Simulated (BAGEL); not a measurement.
**UHF/def2-SVP (density fitting with qzvpp-jkfit) run of C2H6FSi (SMILES [CH2][SiH](C)F)**

What is the vertical ionisation energy of C2H6FSi at UHF/def2-SVP (density fitting with qzvpp-jkfit)? 

Program for the calculation: BAGEL 1.2.2.

**1. The system as given**

The species is C2H6FSi (10 atoms), meant as a doublet with charge 0. SMILES: `[CH2][SiH](C)F`. The coordinates come from a PBE0-D4/def2-TZVP relaxation. This is one conformer, not always the lowest.

Bond lengths: C1–Si2 1.834 Å, Si2–C3 1.856 Å, Si2–F4 1.607 Å, C1–H5 1.086 Å, C1–H6 1.086 Å, Si2–H7 1.489 Å, C3–H8 1.092 Å, C3–H9 1.094 Å, C3–H10 1.092 Å. Some angles: C1–Si2–C3 112.1°, C1–Si2–F4 108.2°, C3–Si2–F4 109.3°, C1–Si2–H7 110.8°, C3–Si2–H7 110.4°, F4–Si2–H7 105.8°, Si2–C1–H5 122.7°, Si2–C1–H6 122.6°, Si2–C3–H8 111.2°, Si2–C3–H9 110.2°.

**2. The energy at UHF/def2-SVP (density fitting with qzvpp-jkfit)**

calc.json reads:

```json
{ "bagel" : [

{
  "title" : "molecule",
  "basis" : "svp",
  "df_basis" : "qzvpp-jkfit",
  "angstrom" : true,
  "geometry" : [
    { "atom" : "C", "xyz" : [   -1.099600,    1.283300,   -0.238500 ] },
    { "atom" : "Si", "xyz" : [   -0.130700,   -0.223700,   -0.630300 ] },
    { "atom" : "C", "xyz" : [    0.977300,   -0.727100,    0.770800 ] },
    { "atom" : "F", "xyz" : [   -1.162200,   -1.414600,   -0.944400 ] },
    { "atom" : "H", "xyz" : [   -0.725600,    2.069700,    0.410500 ] },
    { "atom" : "H", "xyz" : [   -2.076000,    1.479800,   -0.671100 ] },
    { "atom" : "H", "xyz" : [    0.663100,   -0.034300,   -1.876000 ] },
    { "atom" : "H", "xyz" : [    0.402600,   -0.917400,    1.680000 ] },
    { "atom" : "H", "xyz" : [    1.700200,    0.065500,    0.983800 ] },
    { "atom" : "H", "xyz" : [    1.534100,   -1.632200,    0.518200 ] }
  ]
},
{
  "title" : "uhf",
  "nopen" : 1
},
{
  "title" : "print",
  "file" : "orbitals.molden",
  "orbitals" : true
}

]}
```

The run is started by

```
$ BAGEL_NUM_THREADS=1 BAGEL calc.json > calc.out
```

The program printed:

```text
* using 1 threads per process

  ===============================================================
  ===============================================================

  *** Geometry ***

  { "atom" : "C", "xyz" : [     -2.077943,      2.425086,     -0.450700 ] },
  { "atom" : "Si", "xyz" : [     -0.246987,     -0.422732,     -1.191094 ] },
  { "atom" : "C", "xyz" : [      1.846829,     -1.374020,      1.456601 ] },
  { "atom" : "F", "xyz" : [     -2.196240,     -2.673207,     -1.784657 ] },
  { "atom" : "H", "xyz" : [     -1.371185,      3.911166,      0.775733 ] },
  { "atom" : "H", "xyz" : [     -3.923071,      2.796417,     -1.268195 ] },
  { "atom" : "H", "xyz" : [      1.253077,     -0.064818,     -3.545126 ] },
  { "atom" : "H", "xyz" : [      0.760804,     -1.733635,      3.174740 ] },
  { "atom" : "H", "xyz" : [      3.212912,      0.123777,      1.859113 ] },
  { "atom" : "H", "xyz" : [      2.899029,     -3.084411,      0.979256 ] },

  Number of auxiliary basis functions:      463

  Since a DF basis is specified, we compute 2- and 3-index integrals:
    o Being stored without compression. Storage requirement is 0.030 GB

  Number of basis functions:       90
  Number of electrons      :       41

    * METHOD: MOLECULE                             0.22

  *** Open-shell HF ***

  === Nuclear Repulsion ===
   169.2425659683

      * DIIS with orbital gradients will be used.

  === UHF iteration (svp) ===
      0       -467.20561406          0.03328047           0.11
      1       -467.35964171          0.01750907           0.11
      2       -467.39278322          0.00968729           0.11
      3       -467.40735370          0.00107340           0.11
      4       -467.40776190          0.00037983           0.11
      5       -467.40785011          0.00011034           0.11
      6       -467.40788088          0.00005558           0.11
      7       -467.40788982          0.00002359           0.12
      8       -467.40789114          0.00000940           0.11
      9       -467.40789130          0.00000304           0.11
     10       -467.40789131          0.00000140           0.11
     11       -467.40789131          0.00000065           0.11
     12       -467.40789131          0.00000026           0.11
     13       -467.40789132          0.00000009           0.11
     14       -467.40789132          0.00000004           0.11
     15       -467.40789132          0.00000002           0.11
     16       -467.40789132          0.00000001           0.11
     17       -467.40789132          0.00000000           0.11
    * SCF iteration converged.

    * S^2 (UHF) is 0.7595

    * Permanent dipole moment:
           (   -0.375669,    -0.582864,    -0.393477) a.u.

    * METHOD: UHF                                  2.17

    * METHOD: PRINT                                0.02

  ===============================================================
```

Run time: 2.5 s. Hardware: 1 thread of Arm Neoverse V1, shared host; peak memory 0.12 GiB.

**3. The singlet cation, same level**

input.json reads:

```json
{ "bagel" : [

{
  "title" : "molecule",
  "basis" : "svp",
  "df_basis" : "qzvpp-jkfit",
  "angstrom" : true,
  "geometry" : [
    { "atom" : "C", "xyz" : [   -1.099600,    1.283300,   -0.238500 ] },
    { "atom" : "Si", "xyz" : [   -0.130700,   -0.223700,   -0.630300 ] },
    { "atom" : "C", "xyz" : [    0.977300,   -0.727100,    0.770800 ] },
    { "atom" : "F", "xyz" : [   -1.162200,   -1.414600,   -0.944400 ] },
    { "atom" : "H", "xyz" : [   -0.725600,    2.069700,    0.410500 ] },
    { "atom" : "H", "xyz" : [   -2.076000,    1.479800,   -0.671100 ] },
    { "atom" : "H", "xyz" : [    0.663100,   -0.034300,   -1.876000 ] },
    { "atom" : "H", "xyz" : [    0.402600,   -0.917400,    1.680000 ] },
    { "atom" : "H", "xyz" : [    1.700200,    0.065500,    0.983800 ] },
    { "atom" : "H", "xyz" : [    1.534100,   -1.632200,    0.518200 ] }
  ]
},
{
  "title" : "hf",
  "charge" : 1
},
{
  "title" : "print",
  "file" : "orbitals.molden",
  "orbitals" : true
}

]}
```

The run is started by

```
$ BAGEL_NUM_THREADS=1 BAGEL input.json > input.out
```

The program printed:

```text
* using 1 threads per process

  ===============================================================
  ===============================================================

  *** Geometry ***

  { "atom" : "C", "xyz" : [     -2.077943,      2.425086,     -0.450700 ] },
  { "atom" : "Si", "xyz" : [     -0.246987,     -0.422732,     -1.191094 ] },
  { "atom" : "C", "xyz" : [      1.846829,     -1.374020,      1.456601 ] },
  { "atom" : "F", "xyz" : [     -2.196240,     -2.673207,     -1.784657 ] },
  { "atom" : "H", "xyz" : [     -1.371185,      3.911166,      0.775733 ] },
  { "atom" : "H", "xyz" : [     -3.923071,      2.796417,     -1.268195 ] },
  { "atom" : "H", "xyz" : [      1.253077,     -0.064818,     -3.545126 ] },
  { "atom" : "H", "xyz" : [      0.760804,     -1.733635,      3.174740 ] },
  { "atom" : "H", "xyz" : [      3.212912,      0.123777,      1.859113 ] },
  { "atom" : "H", "xyz" : [      2.899029,     -3.084411,      0.979256 ] },

  Number of auxiliary basis functions:      463

  Since a DF basis is specified, we compute 2- and 3-index integrals:
    o Being stored without compression. Storage requirement is 0.030 GB

  Number of basis functions:       90
  Number of electrons      :       41

    * METHOD: MOLECULE                             0.22

  *** RHF ***

  === Nuclear Repulsion ===
   169.2425659683

      * DIIS with orbital gradients will be used.

  === RHF iteration (svp) ===
      0       -466.86247935          0.01761438           0.06
      1       -467.01683190          0.00981829           0.05
      2       -467.07130787          0.00173191           0.05
      3       -467.07392151          0.00057499           0.06
      4       -467.07420746          0.00017713           0.05
      5       -467.07426722          0.00007112           0.05
      6       -467.07427767          0.00002762           0.05
      7       -467.07427918          0.00001309           0.05
      8       -467.07427960          0.00000540           0.06
      9       -467.07427967          0.00000201           0.05
     10       -467.07427968          0.00000093           0.05
     11       -467.07427968          0.00000036           0.05
     12       -467.07427968          0.00000015           0.05
     13       -467.07427968          0.00000007           0.05
     14       -467.07427968          0.00000003           0.06
     15       -467.07427968          0.00000002           0.05
     16       -467.07427968          0.00000001           0.05
    * SCF iteration converged.

    * Permanent dipole moment:
           (    0.463039,    -2.758851,    -0.469122) a.u.

    * METHOD: HF                                   1.07

    * METHOD: PRINT                                0.02

  ===============================================================
```

It took 1.4 s on 1 thread of Arm Neoverse V1, shared host; peak memory 0.12 GiB.

**4. What came out**

Level: UHF/def2-SVP (density fitting with qzvpp-jkfit).

| quantity | value |
| --- | --- |
| doublet C2H6FSi: total energy | -467.40789 Eh |
| doublet C2H6FSi: dipole moment | 2.03 D |
| doublet C2H6FSi: ⟨S²⟩ | 0.759 |
| singlet cation: total energy | -467.07428 Eh |
| singlet cation: HOMO energy | -17.76 eV |
| singlet cation: LUMO energy | -7.50 eV |
| singlet cation: HOMO–LUMO gap | 10.26 eV |
| vertical ionisation energy (to the singlet cation) | 9.078 eV |

The vertical ionisation energy comes to 9.08 eV (876 kJ/mol). Only the singlet of the ionised species was computed; a triplet could lie lower.
